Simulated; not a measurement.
# GaIr: what a guessed cell relaxes into, part 2 of 2

Where does this trial cell of GaIr go when cell and atoms are let free?

DFT PBE, scalar-relativistic, plane waves, PAW. The steps go on from the part before.

## Step 4: Relaxation on the finer mesh

The end of the coarse run is made exact in the group found at a tolerance of 0.06 Å and reduced to its primitive cell.

The input, input.yaml:

```yaml
crystal:
  lattice:
    - [0.0, 2.7969551031, 2.7969551031]
    - [2.7969551031, 0.0, 2.7969551031]
    - [2.7969551031, 2.7969551031, 0.0]
  atoms:
    - { symbol: Ga, position: [0.0, 0.0, 0.0] }
    - { symbol: Ir, position: [0.75, 0.75, 0.75] }
basis:
  ecutwfc: 420
kpoints:
  mp_grid: { grid: [12, 12, 12] }
hamiltonian:
  xc: pbe
scf:
  occupations: { method: gaussian, width: 0.01 }
output:
  forces: true
  stress: true
  eigenvalues: true
  write_density: true
  write_potential: true
  elf: true
  volumetric_format: npy
relax:
  adjacent_minimum: "off"
  f_tol: 0.01
  max_steps: 80
  cell: { stress_tol: 0.05 }
```

On the command line:

```console
$ dft run input.yaml --threads 1 --pin off --max-ram 2560MiB --backend cpu --events-out ev --progress --plain --runs-dir out
```

The log of the run, shortened:

```text
Warning: RAYON_NUM_THREADS=1 ignored (pool sized by the plan → 1); use --threads N
[...]
Pseudopotentials: kind: paw
Pseudopotential: Ga, paw, valence charge 13, recommended cutoff 420 eV (normal), Ga.paw
Pseudopotential: Ir, paw, valence charge 17, recommended cutoff 420 eV (normal), Ir.paw
Functional definition: PBE
[...]
Crystal: 2 atoms, lattice volume = 43.761 Å³
Basis set: ecut = 420 eV, 869 PW (Γ), exchange–correlation on 54×54×54 points (8 copies of the dense FFT grid, shifted against one another)
Bands: 19, of which v1, the nominal top of the filled ones, is band 15 counted from 1 (14 counted from 0)
Symmetry: 24 space group operations
Space group: F-43m (ITA 216), of the structure as read, at distance tolerance 3.5e-5 Å
k-points: 72 of 1728 (time reversal used)
[...]
        0.002548       0.000000       0.000000
        0.000000       0.002548       0.000000
        0.000000       0.000000       0.002548
  P = ⅓ Tr σ = 0.0025 GPa (0.025 kbar)
--- Band table (eV; the first three rows and the last of 72) ---
  k-point 0: bands = ["-80.4108", "-37.3696", "-37.3696", "-37.3696", "-3.4773", "-3.4773", "-3.4773", "-3.4436", "-3.4436", "2.0010", "7.8319", "7.8319", "7.8319", "9.3821", "9.3821", "17.6455", "19.3700", "19.3700", "19.3700"]
[...]
--- Relaxed structure (2 steps of the walk, 2 accepted, 1 SCFs on fresh bases) ---
  F+E_penalty+E_count = -15717.20378872 eV   max|allowed force component| = 6.014e-17 eV/Å   (the final SCF, on the basis selected at the relaxed cell)
  cell:  # Å, volume = 43.7192 Å³
    - [-3.6941447238493025e-34, 2.7960659279625393, 2.7960659279625393]
    - [2.7960659279625393, 1.8215955017601734e-33, 2.7960659279625393]
    - [2.7960659279625393, 2.7960659279625393, 1.477657889539721e-33]
  atoms:
    - { symbol: Ga, position: [5.732794873169316e-34, -5.456645229607204e-34, -4.642541734950065e-34] }
    - { symbol: Ir, position: [0.75, 0.75, 0.75] }
```

Wall time 18 s (1 thread of Arm Neoverse V1, shared host); peak memory 0.37 GiB.

The steps of the relaxation:

```
step  E - E(step 1) (eV/cell)  largest force component (eV/Å)  pressure (GPa)  volume (Å³)
   1                   0.0000                          0.0000           -0.09        43.76
   2                   0.0000                          0.0000            0.00        43.72
   3                   0.0000                          0.0000            0.00        43.72
```

Step 1 is the start. Step 3 repeats the geometry before it on a plane-wave basis chosen anew for that cell, so its energy need not be comparable with the rows above.

Lengths and angles in the start's conventional setting:

|  | before | after | change |
| --- | --- | --- | --- |
| a (Å) | 5.594 | 5.592 | 0.0 % |
| b (Å) | 5.594 | 5.592 | 0.0 % |
| c (Å) | 5.594 | 5.592 | 0.0 % |
| volume (Å³/atom) | 21.88 | 21.86 | -0.1 % |
| shortest distance (Å) | 2.422 | 2.421 | 0.0 % |
| space group (0.01 Å) | F-43m | F-43m | same |

Forces and stress were held to the start's 24 operations: a distortion of lower symmetry was not tested.

The maps below are laid out on this run's own conventional cell (a, b, c = 5.592, 5.592, 5.592 Å).

Density in a lattice plane of the grid's cell (edges 5.59 and 5.59 Å, at 0.000 of the third edge), which holds Ga.

Ten even steps from '0' (0.03 e/Å³) to '9' (52.19 e/Å³):
```
420000000000000000000002
000000000000000000000000
000000000000000000000000
000000000000000000000000
000000000000000000000000
000000000000000000000000
000000000000000000000000
000000000000000000000000
000000000002420000000000
000000000015951000000000
000000000002420000000000
000000000000000000000000
000000000000000000000000
000000000000000000000000
000000000000000000000000
000000000000000000000000
000000000000000000000000
000000000000000000000000
420000000000000000000002
951000000000000000000015
```
Columns run along the first of these edges and rows up along the second, over one cell in 24 and 20 even steps from the bottom left corner. Atoms in the plane (fractional): Ga at (0.00, 0.00), Ga at (0.50, 0.50).

ELF in the same plane.

Ten even steps from '0' (0.05) to '9' (0.51):
```
001445532100000123554410
123456532110001123565432
445676542211111224566654
556666544333333344566665
555555555555555555555555
333344566665556666544333
111224567554445666542211
001123565432123456532110
000123554410001445532100
000123554300900345532100
000123554410001445532100
001123565432123456532110
111224566654445676542211
333344566665556666544333
555555555555555555555555
556666544333333344566665
445666542211111224567554
123456532110001123565432
001445532100000123554410
900345532100000123554300
```
Columns run along the first of these edges and rows up along the second, over one cell in 24 and 20 even steps from the bottom left corner. Atoms in the plane (fractional): Ga at (0.00, 0.00), Ga at (0.50, 0.50).

Both are smooth fields of the valence electrons: close to the nuclei they are not physical.

## Step 5: Variant: xc revpbe, ecutwfc left out

input.yaml: that of step 4 with these lines changed.

```diff
@@ -8,4 +8,2 @@
     - { symbol: Ir, position: [0.75, 0.75, 0.75] }
-basis:
-  ecutwfc: 420
 kpoints:
@@ -13,3 +11,3 @@
 hamiltonian:
-  xc: pbe
+  xc: revpbe
 scf:
@@ -18,8 +16,4 @@
   forces: true
+  eigenvalues: true
   stress: true
-  eigenvalues: true
-  write_density: true
-  write_potential: true
-  elf: true
-  volumetric_format: npy
 relax:
```

On the command line:

```console
$ dft run input.yaml --threads 1 --pin off --max-ram 2560MiB --backend cpu --events-out ev --progress --plain --runs-dir out
```

The log of the run, shortened:

```text
Warning: RAYON_NUM_THREADS=1 ignored (pool sized by the plan → 1); use --threads N
[...]
[... 3 set-up lines as earlier in the session ...]
Functional definition: revPBE
[...]
Crystal: 2 atoms, lattice volume = 43.761 Å³
Basis set: ecut = 420 eV, 869 PW (Γ), exchange–correlation on 54×54×54 points (8 copies of the dense FFT grid, shifted against one another)
Bands: 19, of which v1, the nominal top of the filled ones, is band 15 counted from 1 (14 counted from 0)
[... 2 set-up lines as earlier in the session ...]
k-points: 72 of 1728 (time reversal used)
[...]
       -0.005200       0.000000       0.000000
        0.000000      -0.005200       0.000000
        0.000000       0.000000      -0.005200
  P = ⅓ Tr σ = -0.0052 GPa (-0.052 kbar)
--- Band table (eV; the first three rows and the last of 72) ---
  k-point 0: bands = ["-80.5678", "-37.5394", "-37.5394", "-37.5394", "-3.6678", "-3.6678", "-3.6678", "-3.6349", "-3.6349", "1.9298", "7.6953", "7.6953", "7.6953", "9.2006", "9.2006", "17.3924", "19.0534", "19.0534", "19.0534"]
[...]
--- Relaxed structure (2 steps of the walk, 2 accepted, 1 SCFs on fresh bases) ---
  F+E_penalty+E_count = -15730.82750795 eV   max|allowed force component| = 1.989e-16 eV/Å   (the final SCF, on the basis selected at the relaxed cell)
  cell:  # Å, volume = 44.5597 Å³
    - [7.388289447698605e-34, 2.8138707169552735, 2.8138707169552735]
    - [2.8138707169552735, 1.4012273090462873e-33, 2.8138707169552735]
    - [2.8138707169552735, 2.8138707169552735, 1.3757504488818095e-33]
  atoms:
    - { symbol: Ga, position: [5.106975226395438e-34, -6.197228364614689e-34, -4.820066505811425e-34] }
    - { symbol: Ir, position: [0.75, 0.75, 0.75] }
```

It took 19 s on 1 thread of Arm Neoverse V1, shared host; peak memory 0.39 GiB.

| run | ending | energy change | pressure (GPa) | gap (eV) | force (eV/Å) | cycles | time |
| --- | --- | --- | --- | --- | --- | --- | --- |
| step 4 | converged | - | 0.0 | 0.08 | 0.00 | - | 18 s |
| variant | converged | not comparable | 0.0 | 0.09 | 0.00 | - | 19 s |

After a change of functional the difference of the totals has no physical meaning; the final volume goes from 43.72 to 44.56 Å³.

## Step 6: Results

What follows sums up all 2 parts. Changes of volume or cell count from the first structure of part 1.

| quantity | value |
| --- | --- |
| symmetry at the end (tolerance 0.02 Å) | space group F-43m (No. 216) |
| conventional cell | a = 5.592 Å, b = 5.592 Å, c = 5.592 Å, α = 90.00°, β = 90.00°, γ = 90.00° |
| volume | 21.86 Å³/atom |
| energy over the elements | +0.56 eV/atom |
| gap on the mesh | 0.08 eV |

The space group F-43m (No. 216) is kept, and the volume per atom grows by 18.7 % from the first guess. The formation energy is positive, so the separate elements lie lower. No finished test with a distortion of lower symmetry is shown, so the end may be a saddle point. These runs have no spin-orbit coupling; with Ir it would split and shift bands.
